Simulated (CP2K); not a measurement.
# GFN1-xTB run of C2H6S2Si (SMILES [SiH3]SCC=S)

Aim: the energy change on altering one bond length of C2H6S2Si at GFN1-xTB, from 2 runs. Input form: an ASE script.

The calculation is run with CP2K 2026.2.

1 further run of the same task is left out (set aside as unsound or not needed).

## (1) The system as given

C2H6S2Si: 11 atoms, total charge 0, spin state singlet. SMILES: `[SiH3]SCC=S`. The shape comes from a force field and isn't a relaxed structure. This is one conformer, not always the lowest.

Bond lengths: Si1–S2 2.147 Å, S2–C3 1.797 Å, C3–C4 1.450 Å, C4–S5 1.702 Å, Si1–H6 1.416 Å, Si1–H7 1.471 Å, Si1–H8 1.523 Å, C3–H9 1.142 Å, C3–H10 1.108 Å, C4–H11 1.108 Å. Some angles: Si1–S2–C3 102.3°, S2–C3–C4 114.0°, C3–C4–S5 123.9°, S2–Si1–H6 110.4°, S2–Si1–H7 107.4°, S2–Si1–H8 105.5°, S2–C3–H9 109.2°, S2–C3–H10 107.6°, C4–C3–H9 114.7°, C4–C3–H10 106.6°.

## (2) Energy and forces at GFN1-xTB

run.py reads:

```python
import numpy as np
from ase import Atoms
from ase.calculators.cp2k import CP2K

atoms = Atoms(['Si', 'S', 'C', 'C', 'S', 'H', 'H', 'H', 'H', 'H', 'H'],
              positions=[(-1.205900, 0.414800, 1.435400),
                         (0.062400, 1.469300, 0.060700),
                         (1.149000, 0.166500, -0.532900),
                         (0.572400, -0.648200, -1.584500),
                         (0.299000, -2.322600, -1.446000),
                         (-0.425600, -0.299400, 2.376800),
                         (-2.102100, -0.439500, 0.641400),
                         (-2.030400, 1.487500, 2.133800),
                         (1.551800, -0.422000, 0.359000),
                         (2.046500, 0.651000, -0.964800),
                         (0.148400, -0.114400, -2.458300)])
atoms.set_cell([16.1, 15.8, 16.8])
atoms.center()
template = """
&FORCE_EVAL
  METHOD QS
  &DFT
    CHARGE 0
    MULTIPLICITY 1
    &QS
      METHOD XTB
      EPS_DEFAULT 1.0E-10
      &XTB
        GFN_TYPE 1
        CHECK_ATOMIC_CHARGES F
      &END XTB
    &END QS
    &POISSON
      PERIODIC NONE
      POISSON_SOLVER ANALYTIC
    &END POISSON
    &SCF
      SCF_GUESS ATOMIC
      EPS_SCF 1.0E-06
      MAX_SCF 150
      ADDED_MOS 8
      &DIAGONALIZATION
        ALGORITHM STANDARD
      &END DIAGONALIZATION
      &MIXING
        METHOD BROYDEN_MIXING
        ALPHA 0.3
        NBUFFER 8
      &END MIXING
      &SMEAR ON
        METHOD FERMI_DIRAC
        ELECTRONIC_TEMPERATURE [K] 300
      &END SMEAR
    &END SCF
    &PRINT
      &MOMENTS
        PERIODIC F
        REFERENCE COM
        MAX_MOMENT 1
      &END MOMENTS
      &MO ON
        ENERGIES T
        OCCUPATION_NUMBERS T
        NDIGITS 6
        &EACH
          QS_SCF 0
        &END EACH
        ADD_LAST NUMERIC
      &END MO
      &HIRSHFELD OFF
      &END HIRSHFELD
    &END PRINT
  &END DFT
  &SUBSYS
  &END SUBSYS
&END FORCE_EVAL
"""
cp2k = CP2K(command="cp2k.psmp -s", label="job", inp=template, basis_set=None, basis_set_file=None, potential_file=None, pseudo_potential=None, xc=None, cutoff=None, max_scf=None, charge=None, uks=False,
            force_eval_method=None, print_level="LOW", poisson_solver=None, stress_tensor=False)
atoms.calc = cp2k
e = atoms.get_potential_energy()
f = atoms.get_forces()
print(f"energy = {e:.6f} eV")
print("forces (eV/angstrom):")
for s, v in zip(atoms.get_chemical_symbols(), f):
    print(f"{s:2s} {v[0]:10.5f} {v[1]:10.5f} {v[2]:10.5f}")
```

Command:

```sh
$ OMP_NUM_THREADS=1 python run.py
```

Standard output:

```text
energy = -454.214017 eV
forces (eV/angstrom):
Si   -0.44117    1.46793   -1.04630
S    -1.08872    0.21306    0.80332
C     2.24437   -0.51761    1.15846
C    -1.73479   -3.09981   -0.53219
S     0.56452    2.70938   -0.18709
H     0.22520   -0.41528    0.42713
H     0.14674    0.06455    0.40265
H     0.59404   -0.75345   -0.52006
H    -0.60084    0.32339   -1.18819
H    -0.35348    0.19530    0.21076
H     0.44413   -0.18748    0.47151
```

job.out:

```text
CP2K| version string:                                       CP2K version 2026.2
 CP2K| Input file name                                                   job.inp

 GLOBAL| Basis set file name                                           BASIS_SET
 GLOBAL| Potential file name                                           POTENTIAL
 GLOBAL| Coordinate file name                                      __STD_INPUT__
 GLOBAL| Method name                                                        CP2K
 GLOBAL| Project name                                                        job
 GLOBAL| Run type                                                   ENERGY_FORCE
 GLOBAL| FFT library                                                       FFTW3
 GLOBAL| Diagonalization library                                       ScaLAPACK
 GLOBAL| Global print level                                                  LOW
 GLOBAL| Total number of message passing processes                             1
 GLOBAL| Number of threads for this process                                    1
 GLOBAL| CPU model name                                                  UNKNOWN

 GENERATE|  Preliminary Number of Bonds generated:                             0
 GENERATE|  Achieved consistency in connectivity generation.

[... 3 lines left out ...]
 *** WARNING in qs_kind_types.F:2330 :: Information provided in the input ***
[... 5 lines left out ...]
 *** WARNING in qs_kind_types.F:2330 :: Information provided in the input ***
[... 107 lines left out ...]
  *** SCF run converged in    55 steps ***
[... 2 lines left out ...]
  Repulsive potential energy:                                   0.12242711950427
[... 1 line left out ...]
  DFTB3 3rd order energy:                                       0.00063053847284
[... 2 lines left out ...]
  Electronic entropic energy:                                  -0.00000000000000
[... 2 lines left out ...]
  Total energy:                                               -16.69205867701114
[... 2 lines left out ...]
 TB_DIPOLE| Dipole type                                             non-periodic
[... 1 line left out ...]
 TB_DIPOLE| Moment [a.u.]           0.33599079       0.36883831       0.01042337
[... 1 line left out ...]
 TB_DIPOLE| Derivative [a.u.]       0.00000000       0.00000000       0.00000000
[... 38 lines left out ...]
 -------------------------------------------------------------------------------
```

Wall time 1.6 s (1 thread of Arm Neoverse N1, shared host); peak memory 0.15 GiB.

## (3) The distorted shape, same level

run.py reads:

```python
import numpy as np
from ase import Atoms
from ase.calculators.cp2k import CP2K

atoms = Atoms(['Si', 'S', 'C', 'C', 'S', 'H', 'H', 'H', 'H', 'H', 'H'],
              positions=[(-1.040997, 0.200257, 1.295718),
                         (0.227303, 1.254757, -0.078982),
                         (1.313903, -0.048043, -0.672582),
                         (0.737303, -0.862743, -1.724182),
                         (0.463903, -2.537143, -1.585682),
                         (-0.260697, -0.513943, 2.237118),
                         (-1.937197, -0.654043, 0.501718),
                         (-2.030400, 1.487500, 2.133800),
                         (1.716703, -0.636543, 0.219318),
                         (2.211403, 0.436457, -1.104482),
                         (0.313303, -0.328943, -2.597982)])
atoms.set_cell([16.2, 16.0, 16.8])
atoms.center()
template = """
&FORCE_EVAL
  METHOD Quickstep
  &DFT
    CHARGE 0
    MULTIPLICITY 1
    &QS
      METHOD XTB
      EPS_DEFAULT 1.0E-10
      &XTB
        GFN_TYPE 1
        CHECK_ATOMIC_CHARGES F
      &END XTB
    &END QS
    # no periodic images
    &POISSON
      PERIODIC NONE
      POISSON_SOLVER ANALYTIC
    &END POISSON
    # self-consistent field
    &SCF
      SCF_GUESS ATOMIC
      EPS_SCF 1.0E-06
      MAX_SCF 150
      ADDED_MOS 8
      &DIAGONALIZATION
        ALGORITHM STANDARD
      &END DIAGONALIZATION
      &MIXING
        METHOD BROYDEN_MIXING
        ALPHA 0.3
        NBUFFER 8
      &END MIXING
      &SMEAR ON
        METHOD FERMI_DIRAC
        ELECTRONIC_TEMPERATURE [K] 300
      &END SMEAR
    &END SCF
    # extra output
    &PRINT
      &MOMENTS
        PERIODIC F
        REFERENCE COM
        MAX_MOMENT 1
      &END MOMENTS
      &MO ON
        ENERGIES T
        OCCUPATION_NUMBERS T
        NDIGITS 6
        &EACH
          QS_SCF 0
        &END EACH
        ADD_LAST NUMERIC
      &END MO
      &HIRSHFELD OFF
      &END HIRSHFELD
    &END PRINT
  &END DFT
  &SUBSYS
  &END SUBSYS
&END FORCE_EVAL
"""
calc = CP2K(command="cp2k.psmp -s", label="run", inp=template, basis_set=None, basis_set_file=None, potential_file=None, pseudo_potential=None, xc=None, cutoff=None, max_scf=None, charge=None, uks=False,
            force_eval_method=None, print_level="LOW", poisson_solver=None, stress_tensor=False)
atoms.calc = calc
e = atoms.get_potential_energy()
f = atoms.get_forces()
print(f"energy = {e:.6f} eV")
print("forces (eV/angstrom):")
for s, v in zip(atoms.get_chemical_symbols(), f):
    print(f"{s:2s} {v[0]:10.5f} {v[1]:10.5f} {v[2]:10.5f}")
```

Command:

```sh
$ OMP_NUM_THREADS=1 python run.py
```

Standard output:

```text
energy = -453.513909 eV
forces (eV/angstrom):
Si   -1.27840    2.59402   -0.33245
S    -1.11776    0.29344    0.80690
C     2.23157   -0.53595    1.17977
C    -1.73569   -3.09833   -0.53169
S     0.56521    2.70684   -0.18944
H     0.17216   -0.33240    0.50903
H     0.05913    0.14273    0.44021
H     1.61777   -2.10495   -1.38174
H    -0.59888    0.32003   -1.18797
H    -0.35967    0.20207    0.21571
H     0.44455   -0.18749    0.47167
```

run.out:

```text
CP2K| version string:                                       CP2K version 2026.2
 CP2K| Input file name                                                   run.inp

 GLOBAL| Basis set file name                                           BASIS_SET
 GLOBAL| Potential file name                                           POTENTIAL
 GLOBAL| Coordinate file name                                      __STD_INPUT__
 GLOBAL| Method name                                                        CP2K
 GLOBAL| Project name                                                        run
 GLOBAL| Run type                                                   ENERGY_FORCE
 GLOBAL| FFT library                                                       FFTW3
 GLOBAL| Diagonalization library                                       ScaLAPACK
 GLOBAL| Global print level                                                  LOW
 GLOBAL| Total number of message passing processes                             1
 GLOBAL| Number of threads for this process                                    1
 GLOBAL| CPU model name                                                  UNKNOWN

 GENERATE|  Preliminary Number of Bonds generated:                             0
 GENERATE|  Achieved consistency in connectivity generation.

[... 3 lines left out ...]
 *** WARNING in qs_kind_types.F:2330 :: Information provided in the input ***
[... 5 lines left out ...]
 *** WARNING in qs_kind_types.F:2330 :: Information provided in the input ***
[... 91 lines left out ...]
  *** SCF run converged in    39 steps ***
[... 2 lines left out ...]
  Repulsive potential energy:                                   0.11732828260911
[... 1 line left out ...]
  DFTB3 3rd order energy:                                       0.00088093819527
[... 2 lines left out ...]
  Electronic entropic energy:                                  -0.00000000000000
[... 2 lines left out ...]
  Total energy:                                               -16.66633010950102
[... 2 lines left out ...]
 TB_DIPOLE| Dipole type                                             non-periodic
[... 1 line left out ...]
 TB_DIPOLE| Moment [a.u.]           0.41968583       0.24729066      -0.06055185
[... 1 line left out ...]
 TB_DIPOLE| Derivative [a.u.]       0.00000000       0.00000000       0.00000000
[... 38 lines left out ...]
 -------------------------------------------------------------------------------
```

Run time: 1.5 s. Hardware: 1 thread of Arm Neoverse N1, shared host; peak memory 0.15 GiB.

## (4) What came out

At GFN1-xTB:

| quantity | value |
| --- | --- |
| first shape: total energy | -16.69206 Eh |
| first shape: dipole moment (from atomic charges alone) | 1.27 D |
| first shape: HOMO energy | -10.70 eV |
| first shape: LUMO energy | -8.91 eV |
| first shape: HOMO–LUMO gap | 1.79 eV |
| first shape: dispersion energy | -13.81 kJ/mol |
| distorted shape: total energy | -16.66633 Eh |
| distorted shape: dipole moment (from atomic charges alone) | 1.25 D |
| distorted shape: HOMO energy | -10.72 eV |
| distorted shape: LUMO energy | -8.94 eV |
| distorted shape: HOMO–LUMO gap | 1.78 eV |
| distorted shape: dispersion energy | -14.31 kJ/mol |
| energy change with the Si1–H8 bond stretched from 1.523 to 1.827 Å | 0.700 eV |

What this shows: With the Si1–H8 bond stretched from 1.523 to 1.827 Å the energy rises by 0.70 eV (16.1 kcal/mol). The first shape isn't relaxed at this level, so the change isn't measured from a minimum. The dipole (first shape) comes from point charges on the atoms alone, without atomic dipoles, so it is partial. The dipole (distorted shape) comes from point charges on the atoms alone, without atomic dipoles, so it is partial.
